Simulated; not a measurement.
# Zr3P4: the cost of one run

Method: DFT PBE, scalar-relativistic, plane waves, PAW.

3 further runs of the same task are left out: 3 set aside as unsound or not needed.

## 1. The starting structure

Symmetry: R-3m, No. 166, trigonal system. Conventional cell: a = 3.442 Å, b = 3.442 Å, c = 25.404 Å, α = 90.00°, β = 90.00°, γ = 120.00°. Zr (site symmetry 3m) has 7 N at 2.06 to 2.61 Å as nearest neighbours. Zr (site symmetry -3m) is surrounded by 6 N at 2.29 Å. N (site symmetry 3m) has 6 Zr at 2.29 to 2.61 Å as nearest neighbours. N (site symmetry 3m) has 4 Zr at 2.06 to 2.29 Å as nearest neighbours.

Structure file:

```
CELL_PARAMETERS angstrom
1.72108 0.99367 8.46799
-1.72108 0.99367 8.46799
0.00000 -1.98733 8.46799
ATOMIC_POSITIONS crystal
Zr 0.22211 0.22211 0.22211
Zr 0.77789 0.77789 0.77789
Zr 0.00000 0.00000 0.00000
N 0.62182 0.62182 0.62182
N 0.86789 0.86789 0.86789
N 0.13211 0.13211 0.13211
N 0.37818 0.37818 0.37818
```

It goes back to an entry of the Materials Project, which need not be the stable form.

It is the result of an earlier relaxation at this level (volume 12.41 Å³/atom; gap on the mesh: 1.06 eV).

## 2. N → P: the starting cell

The start of Zr3P4: fractional positions of relaxed Zr3N4, cell scaled by 1.115, a guess from tabulated radii.

## 3. Quick check of gap, pressure and forces (Zr3P4)

The input, input.yaml:

```yaml
crystal:
  lattice:
    - [1.9197819104, 1.1083866028, 9.4456422982]
    - [-1.9197819104, 1.1083866028, 9.4456422982]
    - [0.0, -2.2167732055, 9.4456422982]
  atoms:
    - { symbol: Zr, position: [0.2221093395, 0.2221093395, 0.2221093395] }
    - { symbol: Zr, position: [0.7778906605, 0.7778906605, 0.7778906605] }
    - { symbol: Zr, position: [0.0, 0.0, 0.0] }
    - { symbol: P, position: [0.6218242565, 0.6218242565, 0.6218242565] }
    - { symbol: P, position: [0.8678856504, 0.8678856504, 0.8678856504] }
    - { symbol: P, position: [0.1321143496, 0.1321143496, 0.1321143496] }
    - { symbol: P, position: [0.3781757435, 0.3781757435, 0.3781757435] }
basis:
  ecutwfc: 420
kpoints:
  mp_grid: { grid: [6, 6, 6] }
hamiltonian:
  xc: pbe
scf:
  occupations: { method: gaussian, width: 0.1 }
output:
  forces: true
  stress: true
  eigenvalues: true
```

Launch:

```console
$ dft run input.yaml --threads 2 --pin off --max-ram 5120MiB --backend cpu --events-out ev --progress --plain --runs-dir out
```

Q: Estimate wall time and peak memory on 2 threads of Intel Xeon at 2.50GHz (Skylake/Cascade Lake), shared host.

About 9 s, with a peak of 0.47 GiB.
